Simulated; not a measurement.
# TiO2 with a defect (Y on a Ti site): a single-point run

The task is a single point on TiO2 with a defect (Y on a Ti site) that gives the gradients at the nuclei.

Program: an electronic-structure code. Level of theory: DFT, PBE, plane-wave PAW, default files, scalar-relativistic. These are calculated values, not measurements.

### Step 1. Starting point

Symmetry: Pmmm, No. 47, orthorhombic system. The conventional cell has a = 3.437 Å, b = 3.437 Å, c = 4.695 Å, α = 90.00°, β = 90.00°, γ = 90.00°. Y (site symmetry mmm) is surrounded by 6 O at 1.03 to 1.05 Å. Ti (site symmetry mm2) has 6 O at 1.03 to 1.05 Å as nearest neighbours. Ti (site symmetry mmm) has 6 O at 1.03 to 1.05 Å as nearest neighbours. Only part of the 16 independent sites is listed.

The input asks for a charge of -1 e on the cell.

Structure file:

```cif
data_structure
_symmetry_space_group_name_H-M 'P 1'
_symmetry_Int_Tables_number 1
_cell_length_a 3.4367
_cell_length_b 3.4367
_cell_length_c 4.6950
_cell_angle_alpha 90.000
_cell_angle_beta 90.000
_cell_angle_gamma 90.000
_cell_volume 55.45
loop_
_atom_site_label
_atom_site_type_symbol
_atom_site_fract_x
_atom_site_fract_y
_atom_site_fract_z
_atom_site_occupancy
Y1 Y 0.00000 0.00000 0.00000 1
Ti1 Ti 0.00000 0.00000 0.33333 1
Ti2 Ti 0.00000 0.00000 0.66667 1
Ti3 Ti 0.50000 0.50000 0.00000 1
Ti4 Ti 0.50000 0.50000 0.33333 1
Ti5 Ti 0.50000 0.50000 0.66667 1
Ti6 Ti 0.50000 0.00000 0.16667 1
Ti7 Ti 0.50000 0.00000 0.50000 1
Ti8 Ti 0.50000 0.00000 0.83333 1
Ti9 Ti 0.00000 0.50000 0.16667 1
Ti10 Ti 0.00000 0.50000 0.50000 1
Ti11 Ti 0.00000 0.50000 0.83333 1
O1 O 0.30496 0.00000 0.00000 1
O2 O 0.30496 0.00000 0.33333 1
O3 O 0.30496 0.00000 0.66667 1
O4 O 0.80496 0.50000 0.00000 1
O5 O 0.80496 0.50000 0.33333 1
O6 O 0.80496 0.50000 0.66667 1
O7 O 0.50000 0.30496 0.16667 1
O8 O 0.50000 0.30496 0.50000 1
O9 O 0.50000 0.30496 0.83333 1
O10 O 0.00000 0.80496 0.16667 1
O11 O 0.00000 0.80496 0.50000 1
O12 O 0.00000 0.80496 0.83333 1
O13 O 0.69504 0.00000 0.00000 1
O14 O 0.69504 0.00000 0.33333 1
O15 O 0.69504 0.00000 0.66667 1
O16 O 0.19504 0.50000 0.00000 1
O17 O 0.19504 0.50000 0.33333 1
O18 O 0.19504 0.50000 0.66667 1
O19 O 0.50000 0.69504 0.16667 1
O20 O 0.50000 0.69504 0.50000 1
O21 O 0.50000 0.69504 0.83333 1
O22 O 0.00000 0.19504 0.16667 1
O23 O 0.00000 0.19504 0.50000 1
O24 O 0.00000 0.19504 0.83333 1
```

### Step 2. Input and run

input.yaml reads:

```yaml
crystal:
  lattice:
    - [2.43008662, 2.43008662, 0.0]
    - [-2.43008662, 2.43008662, 0.0]
    - [0.0, 0.0, 4.69496418]
  atoms:
    - { symbol: "Y", position: [0.0, 0.0, 0.0] }
    - { symbol: Ti, position: [0.0, 0.0, 0.3333333333] }
    - { symbol: Ti, position: [0.0, 0.0, 0.6666666667] }
    - { symbol: Ti, position: [0.5, 0.5, 0.0] }
    - { symbol: Ti, position: [0.5, 0.5, 0.3333333333] }
    - { symbol: Ti, position: [0.5, 0.5, 0.6666666667] }
    - { symbol: Ti, position: [0.5, 0.0, 0.1666666667] }
    - { symbol: Ti, position: [0.5, 0.0, 0.5] }
    - { symbol: Ti, position: [0.5, 0.0, 0.8333333333] }
    - { symbol: Ti, position: [0.0, 0.5, 0.1666666667] }
    - { symbol: Ti, position: [0.0, 0.5, 0.5] }
    - { symbol: Ti, position: [0.0, 0.5, 0.8333333333] }
    - { symbol: O, position: [0.30496, 0.0, 0.0] }
    - { symbol: O, position: [0.30496, 0.0, 0.3333333333] }
    - { symbol: O, position: [0.30496, 0.0, 0.6666666667] }
    - { symbol: O, position: [0.80496, 0.5, 0.0] }
    - { symbol: O, position: [0.80496, 0.5, 0.3333333333] }
    - { symbol: O, position: [0.80496, 0.5, 0.6666666667] }
    - { symbol: O, position: [0.5, 0.30496, 0.1666666667] }
    - { symbol: O, position: [0.5, 0.30496, 0.5] }
    - { symbol: O, position: [0.5, 0.30496, 0.8333333333] }
    - { symbol: O, position: [0.0, 0.80496, 0.1666666667] }
    - { symbol: O, position: [0.0, 0.80496, 0.5] }
    - { symbol: O, position: [0.0, 0.80496, 0.8333333333] }
    - { symbol: O, position: [0.69504, 0.0, 0.0] }
    - { symbol: O, position: [0.69504, 0.0, 0.3333333333] }
    - { symbol: O, position: [0.69504, 0.0, 0.6666666667] }
    - { symbol: O, position: [0.19504, 0.5, 0.0] }
    - { symbol: O, position: [0.19504, 0.5, 0.3333333333] }
    - { symbol: O, position: [0.19504, 0.5, 0.6666666667] }
    - { symbol: O, position: [0.5, 0.69504, 0.1666666667] }
    - { symbol: O, position: [0.5, 0.69504, 0.5] }
    - { symbol: O, position: [0.5, 0.69504, 0.8333333333] }
    - { symbol: O, position: [0.0, 0.19504, 0.1666666667] }
    - { symbol: O, position: [0.0, 0.19504, 0.5] }
    - { symbol: O, position: [0.0, 0.19504, 0.8333333333] }
total_charge: -1
kpoints:
  mp_grid: { grid: [3, 3, 2] }
scf:
  occupations: { method: fermi_dirac, width: 0.01 }
  max_iter: 50
hamiltonian:
  xc: pbe
  pseudopotentials: { kind: paw }
output:
  forces: true
  stress: true
  populations: true
  efg:
    quadrupole_moments_barn: { Ti: 0.247, O: -0.02558 }
    contact_densities: true
```

The run is started by

```bash
> dft run input.yaml --threads 1 --pin off --max-ram 3072MiB --backend cpu --events-out ev --progress --plain --runs-dir out
```

What it wrote, shortened:

```text
Warning: RAYON_NUM_THREADS=1 ignored (pool sized by the plan → 1); use --threads N
Y: output.efg is read without spin–orbit coupling, which moves field gradients at and beside such atoms by some per cent and up to a factor of two; PAW files take it under magnetization.noncollinear and magnetization.spin_orbit
[...]
Pseudopotentials: kind: paw
Pseudopotential: Y, paw, valence charge 11, recommended cutoff 420 eV (normal), Y.paw
Pseudopotential: Ti, paw, valence charge 12, recommended cutoff 420 eV (normal), Ti.paw
Pseudopotential: O, paw, valence charge 6, recommended cutoff 420 eV (normal), O.paw
Functional definition: PBE
[...]
Crystal: 36 atoms, lattice volume = 55.451 Å³
Basis set: ecut = 420 eV, 1067 PW (Γ), exchange–correlation on 48×48×64 points (8 copies of the dense FFT grid, shifted against one another)
Bands: 180, of which v1, the nominal top of the filled ones, is band 144 counted from 1 (143 counted from 0)
Symmetry: 8 space group operations
Space group: Pmmm (ITA 47), of the structure as read, at distance tolerance 3.8e-5 Å
k-points: 8 of 18
[...]
SCF iter   1: F=—  HF=-84858.533867 eV  |F-HF|=—  |Δ(HF+E_count)|=         —  Δρ=1.26e1  dr2=1.93e5  ethr=1.77e-3  ⟨swp⟩=72.6  Hψ=48275  notcnv=19  defer=296
[...]
SCF iter  22: F=-41647.145960 eV  HF=-41647.145960 eV  |F-HF|=9.01e-8  |Δ(HF+E_count)|=   2.23e-7  Δρ=1.41e-5  dr2=9.50e-8  ethr=3.47e-11  ⟨swp⟩=73.4  Hψ=38228  notcnv=0
[...]
SCF converged after 22 iterations
[...]
            electrostatic potential = -690.602612 V   contact ρ = 2164.737652 e/Å³
[...]
            electrostatic potential = -690.228917 V   contact ρ = 2164.746350 e/Å³
[...]
            electrostatic potential = -690.796191 V   contact ρ = 2164.047428 e/Å³
[...]
            electrostatic potential = -690.228917 V   contact ρ = 2164.746350 e/Å³
[...]
            electrostatic potential = -690.897713 V   contact ρ = 2167.205033 e/Å³
[...]
            electrostatic potential = -691.012206 V   contact ρ = 2164.116384 e/Å³
[...]
            electrostatic potential = -690.897713 V   contact ρ = 2167.205033 e/Å³
--- Band table (eV; the first three rows and the last of 8) ---
[...]
--- Löwdin populations: 36 sites ---
  site symbol       q [e]
     0      Y      9.9448
     1     Ti     12.8000
     2     Ti     12.8000
     3     Ti     12.6844
     4     Ti     12.6911
     5     Ti     12.6911
     6     Ti     12.8547
     7     Ti     12.6551
     8     Ti     12.8547
     9     Ti     12.8274
    10     Ti     12.6491
    11     Ti     12.8274
    12      O      5.4826
    13      O      5.5051
    14      O      5.5051
    15      O      5.5169
    16      O      5.5028
    17      O      5.5028
    18      O      5.5090
    19      O      5.5139
    20      O      5.5090
    21      O      5.5531
    22      O      5.5135
    23      O      5.5531
    24      O      5.4826
    25      O      5.5051
    26      O      5.5051
    27      O      5.5169
    28      O      5.5028
    29      O      5.5028
    30      O      5.5090
    31      O      5.5139
    32      O      5.5090
    33      O      5.5531
    34      O      5.5135
    35      O      5.5531
  spilling = 0.018703 (of n_electrons = 288.000000)
```

Run time: 2.1 min. Hardware: 1 thread of Arm Neoverse V2, shared host; peak memory 0.55 GiB.

### Step 3. A second look at the input

The run converged and reported no error, with warnings (gradients without spin orbit). It gives a pressure of 14328 GPa and a largest force of 93.4 eV/Å, which is large; a structure far from rest gives such values too, whatever the setting.

The structure is shrunk by the factor 0.529 between bohr and ångström. The shortest distance in the input is 1.03 Å, between atoms 2 (Ti) and 22 (O).

Fix: give the lengths in the unit that the input reads.

### Step 4. A check with that setting changed

Besides the cure, the input differs in scf.max_iter, output requests.

input.yaml, as its differences from that of step 2:

```diff
@@ -2,5 +2,5 @@
   lattice:
-    - [2.43008662, 2.43008662, 0.0]
-    - [-2.43008662, 2.43008662, 0.0]
-    - [0.0, 0.0, 4.69496418]
+    - [4.5922, 4.5922, 0.0]
+    - [-4.5922, 4.5922, 0.0]
+    - [0.0, 0.0, 8.8722]
   atoms:
@@ -47,3 +47,2 @@
   occupations: { method: fermi_dirac, width: 0.01 }
-  max_iter: 50
 hamiltonian:
@@ -58 +57,5 @@
     contact_densities: true
+  write_density: true
+  write_potential: true
+  elf: true
+  volumetric_format: npy
```

The run is started by

```bash
> dft run input.yaml --threads 1 --pin off --max-ram 3072MiB --backend cpu --events-out ev --progress --plain --runs-dir out
```

From the output:

```text
[...]
Basis set: ecut = 420 eV, 7337 PW (Γ), exchange–correlation on 90×90×120 points (8 copies of the dense FFT grid, shifted against one another)
[...]
k-points: 8 of 18
[...]
SCF iter   1: F=—  HF=-44997.962355 eV  |F-HF|=—  |Δ(HF+E_count)|=         —  Δρ=7.46e-3  dr2=2.18e-1  ethr=1.77e-3  ⟨swp⟩=4.2  Hψ=5122  notcnv=0  defer=63
preconditioner: auto → Resta (q_TF=auto, 2.612 Å⁻¹)  ε∞=8.3  [insulator: Δε(μ)=1.885 eV  Ē_g=9.996 eV  σ=0.010 eV  W_gap=1.00  n_scr=122 (ndim 8)  ℏωp=27.0 eV  f_vac=0.016  D(μ)=0.00/eV (n_scr^D=0)  ε∞_Penn≈8.3]
SCF iter   2: F=—  HF=-44997.914654 eV  |F-HF|=—  |Δ(HF+E_count)|=   4.77e-2  Δρ=3.75e-3  dr2=4.00e-2  ethr=7.57e-5  ⟨swp⟩=3.0  Hψ=2858  notcnv=0  defer=234
[...]
SCF iter   9: F=—  HF=-44997.908503 eV  |F-HF|=—  |Δ(HF+E_count)|=   6.95e-7  Δρ=1.09e-5  dr2=4.63e-7  ethr=4.48e-10  ⟨swp⟩=2.0  Hψ=1991  notcnv=0  defer=234
SCF iter  10: F=-44997.908503 eV  HF=-44997.908503 eV  |F-HF|=2.78e-9  |Δ(HF+E_count)|=   6.59e-9  Δρ=4.36e-6  dr2=6.92e-8  ethr=3.47e-11  ⟨swp⟩=12.0  Hψ=10125  notcnv=0
[...]
SCF converged after 10 iterations
Free energy (F): -44997.908503 eV
[...]
E sigma→0 (E₀):  -44997.908503 eV
Fermi energy:    10.249205 eV
[...]
  P = ⅓ Tr σ = 13.3952 GPa (133.952 kbar)
[...]
```

It took 75 s on 1 thread of Arm Neoverse V2, shared host; peak memory 0.99 GiB.

The printed gradients, by site: 11 of 16, those nearest the defect, the farthest of each element and the two largest gradients.

```
site           atoms  distance from the defect (Å)  V_zz (10²¹ V/m²)     η     C_Q (MHz)
   Y               1                          0.00             -5.40  0.06             –
 O22  22, 24, 34, 36                          1.95              3.04  0.30   -1.88 (¹⁷O)
 O13          13, 25                          1.98              1.68  0.02   -1.04 (¹⁷O)
 Ti2            2, 3                          2.96             -3.05  0.74  -18.2 (⁴⁹Ti)
 O16          16, 28                          3.49             -2.65  0.96    1.64 (¹⁷O)
 O14  14, 15, 26, 27                          3.56              2.14  0.91   -1.32 (¹⁷O)
 Ti7            7, 9                          3.57             -3.04  0.64  -18.2 (⁴⁹Ti)
Ti10          10, 12                          3.57             -1.74  0.95  -10.4 (⁴⁹Ti)
 O19  19, 21, 31, 33                          4.08             -2.39  0.99    1.48 (¹⁷O)
 Ti8               8                          5.50             -2.61  0.43  -15.6 (⁴⁹Ti)
 O20          20, 32                          5.84             -2.45  0.99    1.52 (¹⁷O)
```

V_zz is the principal component of the electric field gradient with the largest magnitude, η = (V_xx − V_yy)/V_zz and C_Q = eQV_zz/h. Nuclear quadrupole moments: year-2017 set (Pyykkö). A dash under C_Q marks elements without a common quadrupolar isotope.

| run | ending | energy change | pressure (GPa) | gap (eV) | force (eV/Å) | cycles | time |
| --- | --- | --- | --- | --- | --- | --- | --- |
| first try | converged | +93.08 eV/atom | 14327.7 | 0.00 | 93.42 | 22 | 2.1 min |
| second try | converged | 0 | 13.4 | 1.78 | 6.40 | 10 | 75 s |

### Step 5. What came out

| quantity | value |
| --- | --- |
| first try | converged, 22 SCF cycles |
| fault in the input | ångström read as bohr |
| second try | converged, 10 SCF cycles |
| energy (zero set by the potentials) | -44997.9085 eV |
| pressure | 13.40 GPa |
| gap on the mesh | 1.78 eV |
| largest force | 6.404 eV/Å |
| largest V_zz in size | 5.40 × 10²¹ V/m² at Y |

Both runs converge, but the first lies +93.08 eV/atom from the second; on mending, the pressure goes from 14327.7 to 13.4 GPa, a gap of 1.78 eV opens on the mesh, the largest force goes from 93.42 to 6.40 eV/Å. Only the second answers the question as it was meant. The largest force in the second run is 6.404 eV/Å, so the atoms are not at their relaxed places.

The gaps are Kohn-Sham values of a semilocal functional, not quasiparticle or optical gaps. Such gaps usually fall short of the measured ones.
